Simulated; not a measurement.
## BFGeH4O, SMILES O[B](F)[GeH3]: a rigid scan of one bond angle, step by step

Computed with an electronic-structure code through its Python package.

Typed at the interpreter:
```pycon
>>> import dft as az
>>> from ase import Atoms
>>> atoms = Atoms(["O", "B", "F", "Ge", "H", "H", "H", "H"], positions=[
...     (1.6143, 1.1321, -0.0032),
...     (0.9169, -0.1317, 0.0804),
...     (1.6889, -1.3287, 0.1017),
...     (-1.0172, -0.2448, 0.1729),
...     (1.6377, 1.3425, -1.0054),
...     (-1.5969, 0.5261, 1.4245),
...     (-1.6798, 0.3748, -1.096),
...     (-1.4717, -1.7274, 0.2693),
... ])
>>> # relax first, so that the scan starts from a minimum
>>> first = (
...     az.Crystal.molecule_from_ase(atoms).calculation()
...     .basis(gaussian="def2-SVP")  # the orbital basis, by name
...     .functional("PBE0")
...     .scf(lower_state_search="standard")
...     .relax(force_tolerance=0.02, max_steps=80)  # relax until the tolerances are met
... )
>>> atoms.positions = first.run(threads=1, pin="off").report["positions_ang"]
>>> rows = []
>>> for angle in [90, 100, 110, 120, 135, 150, 165, 179]:
...     bent = atoms.copy()
...     bent.set_angle(1, 0, 4, angle, indices=[4])
...     base = az.Crystal.molecule_from_ase(bent).calculation()
...     base = base.basis(gaussian="def2-SVP")
...     base = base.functional("PBE0").scf(lower_state_search="standard")
...     rows.append((angle, base.run(threads=1, pin="off").report["free_energy_ev"]))
...
>>> floor = min(e for _, e in rows)
>>> for angle, e in rows:
...     print(f"angle B1-O0-H4 = {angle:3d} deg   {1000 * (e - floor):9.1f} meV")
...
angle B1-O0-H4 =  90 deg       314.4 meV
angle B1-O0-H4 = 100 deg        92.5 meV
angle B1-O0-H4 = 110 deg         0.0 meV
angle B1-O0-H4 = 120 deg        12.1 meV
angle B1-O0-H4 = 135 deg       160.2 meV
angle B1-O0-H4 = 150 deg       368.8 meV
angle B1-O0-H4 = 165 deg       542.1 meV
angle B1-O0-H4 = 179 deg       611.6 meV
```

Notes:
- These settings explore the input space; basis and method may be short of convergence.
- The scan is rigid, and the energies are electronic, in a modest basis. The zero is the lowest point of the grid, which needn't be the minimum.
- Wall time of the script: 100 s on 1 thread of Arm Neoverse V2, on a shared host, peak memory 0.27 GiB.

(A comment or docstring line of the script was reworded after the run, the code is as it ran.)
